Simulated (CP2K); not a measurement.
Crystal: HfGe.

```
CELL_PARAMETERS angstrom
3.21967 0.00000 0.00000
0.00000 3.21967 0.00000
0.00000 0.00000 4.10843
ATOMIC_POSITIONS crystal
Hf 0.50000 0.50000 0.00000
Ge 0.00000 0.00000 0.00000
```

The cell was built by a generator and needn't be a form met in nature.

Base run:

* Program: CP2K 2026.2
* Functional: LDA
* Potentials or basis: POTENTIAL_UZH Hf GTH-PBE-q12, Ge GTH-PBE-q4; TZVP-MOLOPT-PBE-GTH basis
* Density cutoff: 9184 eV
* k mesh: 8 × 8 × 7
* Occupations: fermi-dirac, width 0.05 eV
* Spin: no spin polarisation

Its results: band gap on the k mesh none (metal or under the smearing width); pressure 57.6 GPa.

Question: The run is repeated on the same cell with these changes: functional from LDA to vdW-DF-cx. What comes out?

Answer: Band gap on the k mesh none (metal or under the smearing width); pressure 59.9 GPa.

Caveats: the potentials were made for another functional, which shifts forces and pressure; the pressure on the cell as given is tens of GPa; the basis of atomic orbitals isn't converged, which shifts pressures, moduli and gaps.

Not every run made on this cell is shown here.

Wall time of the runs with 2 atoms in the input: LDA band structure, 33 s; vdW-DF-cx band structure, 36 s. They ran on one thread of Arm Neoverse V2. Launch command: `OMP_NUM_THREADS=1 cp2k.psmp -i hfge_bands.inp -o hfge_bands.out`. The times give a sense of scale, and aren't a controlled comparison. The hosts were shared with other jobs.
